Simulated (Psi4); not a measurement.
# C3F6 (hexafluoropropylene) at B3LYP/6-31G(d) (Cartesian functions), part 2 of 2

Psi4 1.11. The steps go on from the part before.

## (3) The doublet cation: the energy at UB3LYP/6-31G(d) (Cartesian functions)

input.json

```json
{
 "schema_name": "qcschema_input",
 "schema_version": 1,
 "molecule": {
  "schema_name": "qcschema_molecule",
  "schema_version": 2,
  "symbols": ["F", "C", "F", "C", "F", "C", "F", "F", "F"],
  "geometry": [3.82389861, -0.51236144, 1.12108002, 2.47888604, -0.15089463, -0.90412057, 3.87051815, -0.06659395, -2.93444232, -0.0131147, 0.10958522, -0.97313337, -1.14727163, 0.47037173, -3.18885614, -1.80614354, 0.04860376, 1.21178688, -3.49644686, -1.80308218, 0.91710299, -3.09486117, 2.21430548, 1.35827845, -0.6154838, -0.30993398, 3.39228516],
  "molecular_charge": 1,
  "molecular_multiplicity": 2,
  "fix_symmetry": "c1",
  "fix_com": true,
  "fix_orientation": true
 },
 "driver": "energy",
 "model": {
  "method": "b3lyp",
  "basis": "6-31G*"
 },
 "keywords": {
  "reference": "uks",
  "puream": false,
  "e_convergence": 1e-09,
  "d_convergence": 1e-08,
  "scf_type": "pk",
  "dft_radial_points": 99,
  "dft_spherical_points": 590,
  "maxiter": 100
 }
}
```

On the command line:

```sh
$ psi4 --qcschema input.json -n 1 --memory 2200MB
```

stdout:

```text
Psi4 1.11 release

   => Loading Basis Set <=

    Name: 6-31G*
    Role: ORBITAL
    Keyword: BASIS

         ---------------------------------------------------------
                                   SCF
                              UKS Reference
                        1 Threads,   2098 MiB Core
         ---------------------------------------------------------

  ==> Geometry <==

    Molecular point group: c1
    Full point group: C1

    Geometry (in Bohr), charge = 1, multiplicity = 2:

       Center              X                  Y                   Z               Mass
    ------------   -----------------  -----------------  -----------------  -----------------
         F            3.823898610000    -0.512361440000     1.121080020000    18.998403162730
         C            2.478886040000    -0.150894630000    -0.904120570000    12.000000000000
         F            3.870518150000    -0.066593950000    -2.934442320000    18.998403162730
         C           -0.013114700000     0.109585220000    -0.973133370000    12.000000000000
         F           -1.147271630000     0.470371730000    -3.188856140000    18.998403162730
         C           -1.806143540000     0.048603760000     1.211786880000    12.000000000000
         F           -3.496446860000    -1.803082180000     0.917102990000    18.998403162730
         F           -3.094861170000     2.214305480000     1.358278450000    18.998403162730
         F           -0.615483800000    -0.309933980000     3.392285160000    18.998403162730

  Running in c1 symmetry.

  Rotational constants: A =      0.08580  B =      0.04203  C =      0.03307 [cm^-1]
  Rotational constants: A =   2572.21938  B =   1259.96850  C =    991.28187 [MHz]
  Nuclear repulsion =  512.614790003591224

  Charge       = 1
  Multiplicity = 2
  Electrons    = 71
  Nalpha       = 36
  Nbeta        = 35

  ==> Algorithm <==

  SCF Algorithm Type is PK.
  DIIS enabled.
  MOM disabled.
  Fractional occupation disabled.
  Guess Type is SAD.
  Energy threshold   = 1.00e-09
  Density threshold  = 1.00e-08
  Integral threshold = 1.00e-12

  ==> Primary Basis <==

  Basis Set: 6-31G*
    Blend: 6-31G*
    Number of shells: 54
    Number of basis functions: 135
    Number of Cartesian functions: 135
    Spherical Harmonics?: false
    Max angular momentum: 2

  ==> DFT Potential <==

   => LibXC <=

    Version 7.1.2

   => Composite Functional: B3LYP <=

    B3LYP Hyb-GGA Exchange-Correlation Functional

    Deriv               =              1
    GGA                 =           TRUE
    Meta                =          FALSE

    Exchange Hybrid     =           TRUE
    MP2 Hybrid          =          FALSE

   => Exchange Functionals <=

    0.0800   Slater exchange
    0.7200         Becke 88

   => Exact (HF) Exchange <=

    0.2000               HF

   => Correlation Functionals <=

    0.1900   Vosko, Wilk & Nusair (VWN5_RPA)
    0.8100   Lee, Yang & Parr

   => LibXC Density Thresholds  <==

    XC_HYB_GGA_XC_B3LYP:  1.00E-15

   => Molecular Quadrature <=

    Radial Scheme          =       TREUTLER
    Pruning Scheme         =           NONE
    Nuclear Scheme         =       TREUTLER

    Blocking Scheme        =         OCTREE
    BS radius alpha        =              1
    Pruning alpha          =              1
    Radial Points          =             99
    Spherical Points       =            590
    Total Points           =         492493
    Total Blocks           =           3539
    Max Points             =            256
    Max Functions          =            130
    Weights Tolerance      =       1.00E-15

  ==> Integral Setup <==

  Using in-core PK algorithm.
   Calculation information:
      Number of atoms:                   9
      Number of AO shells:              54
      Number of primitives:            135
      Number of atomic orbitals:       135
      Number of basis functions:       135

      Integral cutoff                 1.00e-12
      Number of threads:                 1

  Performing in-core PK
  Using 84281580 doubles for integral storage.
  We computed 841997 shell quartets total.
  Whereas there are 1103355 unique shell quartets.

  ==> DiskJK: Disk-Based J/K Matrices <==

    J tasked:                  Yes
    K tasked:                  Yes
    wK tasked:                  No
    Memory [MiB]:             1416
    Schwarz Cutoff:          1E-12

  Cached 10.0% of DFT collocation blocks in 0.138 [GiB].

  Minimum eigenvalue in the overlap matrix is 1.1700197886E-03.
  Reciprocal condition number of the overlap matrix is 1.7526375593E-04.
    Using symmetric orthogonalization.

  ==> Pre-Iterations <==

  SCF Guess: Superposition of Atomic Densities via on-the-fly atomic UHF (no occupation information).

   -------------------------
    Irrep   Nso     Nmo
   -------------------------
     A        135     135
   -------------------------
    Total     135     135
   -------------------------

  ==> Iterations <==

                        Total Energy        Delta E     RMS |[F,P]|

   @UKS iter SAD:  -713.14889369717753   -7.13149e+02   0.00000e+00
   @UKS iter   1:  -712.82300290776425    3.25891e-01   4.04452e-03 ADIIS/DIIS
   @UKS iter   2:  -712.67558156893995    1.47421e-01   6.46405e-03 ADIIS/DIIS
   @UKS iter   3:  -712.91723850335495   -2.41657e-01   6.95068e-04 ADIIS/DIIS
   @UKS iter   4:  -712.92001914754678   -2.78064e-03   3.42905e-04 ADIIS/DIIS
   @UKS iter   5:  -712.92074938007943   -7.30233e-04   8.65057e-05 DIIS
   @UKS iter   6:  -712.92078627878834   -3.68987e-05   3.97954e-05 DIIS
   @UKS iter   7:  -712.92079753875601   -1.12600e-05   1.09181e-05 DIIS
   @UKS iter   8:  -712.92079836223832   -8.23482e-07   4.23042e-06 DIIS
   @UKS iter   9:  -712.92079852563097   -1.63393e-07   1.40238e-06 DIIS
   @UKS iter  10:  -712.92079854453004   -1.88991e-08   7.99459e-07 DIIS
   @UKS iter  11:  -712.92079854876317   -4.23313e-09   2.70535e-07 DIIS
   @UKS iter  12:  -712.92079854933570   -5.72527e-10   9.73254e-08 DIIS
   @UKS iter  13:  -712.92079854941107   -7.53744e-11   2.31872e-08 DIIS
   @UKS iter  14:  -712.92079854941369   -2.61480e-12   1.70095e-08 DIIS
   @UKS iter  15:  -712.92079854942040   -6.70752e-12   5.54981e-09 DIIS
  Energy and wave function converged.

  ==> Post-Iterations <==

   Electrons on quadrature grid:
      Nalpha   =   36.0000001639 ; deviation = 1.639e-07
      Nbeta    =   35.0000001385 ; deviation = 1.385e-07
      Ntotal   =   71.0000003024 ; deviation = 3.024e-07

   @Spin Contamination Metric:   1.556587467E-03
   @S^2 Expected:                7.500000000E-01
   @S^2 Observed:                7.515565875E-01
   @S   Expected:                5.000000000E-01
   @S   Observed:                5.000000000E-01

    Orbital Energies [Eh]
    ---------------------

    Alpha Occupied:

       1A    -25.064720     2A    -25.060110     3A    -25.051977
       4A    -24.955447     5A    -24.949041     6A    -24.949018
       7A    -10.724006     8A    -10.685740     9A    -10.645280
      10A     -1.612211    11A     -1.561258    12A     -1.547255
      13A     -1.534598    14A     -1.447579    15A     -1.440245
      16A     -1.154437    17A     -0.996233    18A     -0.932716
      19A     -0.895592    20A     -0.875247    21A     -0.857629
      22A     -0.838697    23A     -0.810587    24A     -0.806174
      25A     -0.780402    26A     -0.756844    27A     -0.752134
      28A     -0.731619    29A     -0.722538    30A     -0.676437
      31A     -0.676236    32A     -0.641178    33A     -0.639663
      34A     -0.634586    35A     -0.615479    36A     -0.593004

    Alpha Virtual:

      37A     -0.318393    38A     -0.240211    39A     -0.148156
      40A     -0.084172    41A     -0.046970    42A     -0.029824
      43A      0.012163    44A      0.119143    45A      0.165428
      46A      0.191023    47A      0.198397    48A      0.225674
      49A      0.247201    50A      0.276275    51A      0.311815
      52A      0.312218    53A      0.375104    54A      0.429536
      55A      0.501111    56A      0.634592    57A      0.676833
      58A      0.799599    59A      0.805611    60A      0.831448
      61A      0.833511    62A      0.879855    63A      0.882491
      64A      0.905328    65A      0.941617    66A      0.968115
      67A      1.005077    68A      1.061089    69A      1.075076
      70A      1.086391    71A      1.102624    72A      1.112828
      73A      1.130815    74A      1.137564    75A      1.142455
      76A      1.170580    77A      1.173205    78A      1.183569
      79A      1.242627    80A      1.272891    81A      1.333820
      82A      1.347075    83A      1.410201    84A      1.421496
      85A      1.459823    86A      1.471234    87A      1.518164
      88A      1.539568    89A      1.547031    90A      1.570391
      91A      1.609251    92A      1.615564    93A      1.634830
      94A      1.649192    95A      1.672986    96A      1.697676
      97A      1.716875    98A      1.722983    99A      1.762489
     100A      1.767529   101A      1.792329   102A      1.821169
     103A      1.833291   104A      1.871961   105A      1.886081
     106A      1.905766   107A      1.967765   108A      1.986801
     109A      2.076237   110A      2.104019   111A      2.158227
     112A      2.214041   113A      2.269956   114A      2.320223
     115A      2.363115   116A      2.454687   117A      2.561328
     118A      2.598042   119A      2.606194   120A      2.725135
     121A      2.759315   122A      2.808348   123A      2.817156
     124A      2.854323   125A      2.928046   126A      2.997217
     127A      3.711748   128A      3.901834   129A      4.100129
     130A      4.129123   131A      4.306024   132A      4.570006
     133A      4.739223   134A      5.108850   135A      6.157730

    Beta Occupied:

       1A    -25.061474     2A    -25.056844     3A    -25.046706
       4A    -24.955362     5A    -24.948315     6A    -24.948296
       7A    -10.719589     8A    -10.686178     9A    -10.637938
      10A     -1.605187    11A     -1.551637    12A     -1.541413
      13A     -1.531023    14A     -1.446820    15A     -1.438545
      16A     -1.129041    17A     -0.990160    18A     -0.927800
      19A     -0.890515    20A     -0.872120    21A     -0.835834
      22A     -0.829410    23A     -0.805575    24A     -0.804572
      25A     -0.752458    26A     -0.749697    27A     -0.729861
      28A     -0.727354    29A     -0.718805    30A     -0.674727
      31A     -0.673951    32A     -0.638918    33A     -0.635806
      34A     -0.629237    35A     -0.614219

    Beta Virtual:

      36A     -0.486107    37A     -0.269612    38A     -0.231881
      39A     -0.134057    40A     -0.076854    41A     -0.036321
      42A     -0.021583    43A      0.012486    44A      0.126518
      45A      0.171044    46A      0.203642    47A      0.209630
      48A      0.228842    49A      0.252661    50A      0.277398
      51A      0.312981    52A      0.319370    53A      0.392277
      54A      0.434198    55A      0.503658    56A      0.640791
      57A      0.683493    58A      0.808769    59A      0.812164
      60A      0.836380    61A      0.843766    62A      0.880954
      63A      0.888208    64A      0.919072    65A      0.942838
      66A      0.970086    67A      1.006590    68A      1.063338
      69A      1.088891    70A      1.096071    71A      1.104422
      72A      1.116200    73A      1.135058    74A      1.140414
      75A      1.151007    76A      1.170943    77A      1.174224
      78A      1.185166    79A      1.243891    80A      1.282879
      81A      1.345452    82A      1.352585    83A      1.413433
      84A      1.424205    85A      1.467608    86A      1.473540
      87A      1.521317    88A      1.546080    89A      1.551973
      90A      1.574928    91A      1.616304    92A      1.617771
      93A      1.641455    94A      1.650656    95A      1.677454
      96A      1.700867    97A      1.725511    98A      1.738349
      99A      1.763788   100A      1.772183   101A      1.794445
     102A      1.823559   103A      1.834143   104A      1.872324
     105A      1.893033   106A      1.908535   107A      1.974050
     108A      2.000036   109A      2.088876   110A      2.108357
     111A      2.168497   112A      2.218123   113A      2.285678
     114A      2.325053   115A      2.381590   116A      2.458152
     117A      2.565523   118A      2.599580   119A      2.609513
     120A      2.729306   121A      2.762281   122A      2.809998
     123A      2.817656   124A      2.856539   125A      2.931222
     126A      3.001203   127A      3.724196   128A      3.907728
     129A      4.101061   130A      4.134920   131A      4.310222
     132A      4.571608   133A      4.746328   134A      5.110898
     135A      6.159427

    Final Occupation by Irrep:
              A
    DOCC [    35 ]
    SOCC [     1 ]
    NA   [    36 ]
    NB   [    35 ]

  @UKS Final Energy:  -712.92079854942040

   => Energetics <=

    Nuclear Repulsion Energy =            512.6147900035912244
    One-Electron Energy =               -1991.0656489805444380
    Two-Electron Energy =                 829.0778393415033634
    DFT Exchange-Correlation Energy =     -63.5477789139705038
    Empirical Dispersion Energy =           0.0000000000000000
    VV10 Nonlocal Energy =                  0.0000000000000000
    Total Energy =                       -712.9207985494203967

  UHF NO Occupations:
  HONO-2 :   34  A 1.9998001
  HONO-1 :   35  A 1.9997397
  HONO-0 :   36  A 1.0000000
  LUNO+0 :   37  A 0.0002603
  LUNO+1 :   38  A 0.0001999
  LUNO+2 :   39  A 0.0000990
  LUNO+3 :   40  A 0.0000797

Computation Completed

Properties will be evaluated at   0.000000,   0.000000,   0.000000 [a0]

Properties computed using the SCF density matrix

 Multipole Moments:

 ------------------------------------------------------------------------------------
     Multipole            Electronic (a.u.)      Nuclear  (a.u.)        Total (a.u.)
 ------------------------------------------------------------------------------------

 L = 1.  Multiply by 2.5417464519 to convert [e a0] to [Debye]
 Dipole X            :          3.1970326           -1.9790535            1.2179791
 Dipole Y            :         -0.0093848           -0.0218830           -0.0312678
 Dipole Z            :         -2.8261349            1.9962311           -0.8299038
 Magnitude           :                                                    1.4741747

 ------------------------------------------------------------------------------------

	total time  =         60 seconds =       1.00 minutes

    Psi4 run time: 0:00:59.83
```

The result, in JSON:

```text
{
 "driver": "energy",
 "model": {
  "method": "b3lyp",
  "basis": "6-31G*"
 },
 "success": true,
 "return_result": -712.9207985494204,
 "properties": {
  "calcinfo_nbasis": 135,
  "calcinfo_nmo": 135,
  "calcinfo_nalpha": 36,
  "calcinfo_nbeta": 35,
  "calcinfo_natom": 9,
  "nuclear_repulsion_energy": 512.6147900035912,
  "return_energy": -712.9207985494204,
  "scf_one_electron_energy": -1991.0656489805444,
  "scf_two_electron_energy": 829.0778393415034,
  "scf_xc_energy": -63.547778913970504,
  "scf_dipole_moment": [1.2179790646780857, -0.03126780618566828, -0.8299038357799602],
  "scf_total_energy": -712.9207985494204,
  "scf_iterations": 15
 }
}
```

It took 61 s on 1 thread of AMD EPYC 7R43 (Zen 3), shared host; peak memory 1 GiB.

## (4) Outcome

What follows sums up all 2 parts.

Level: B3LYP/6-31G* (Cartesian functions).

| quantity | value |
| --- | --- |
| singlet C3F6: total energy | -713.30277 Eh |
| singlet C3F6: dipole moment | 1.02 D |
| singlet C3F6: HOMO energy | -7.53 eV |
| singlet C3F6: LUMO energy | -0.20 eV |
| singlet C3F6: HOMO–LUMO gap | 7.33 eV |
| singlet C3F6: largest force on an atom | 0.861 eV/Å |
| doublet cation: total energy | -712.92080 Eh |
| doublet cation: HOMO energy (highest over α and β) | -16.14 eV |
| doublet cation: LUMO energy (lowest over α and β) | -13.23 eV |
| doublet cation: ⟨S²⟩ | 0.752 |
| vertical ionisation energy (to the doublet cation) | 10.394 eV |

Removing an electron at fixed nuclei costs 10.39 eV (1003 kJ/mol). The largest force (singlet C3F6) is 0.86 eV/Å: the shape isn't a stationary point for this species at this level. −ε(HOMO) before ionisation, 7.53 eV, is 2.86 eV below this ionisation energy.
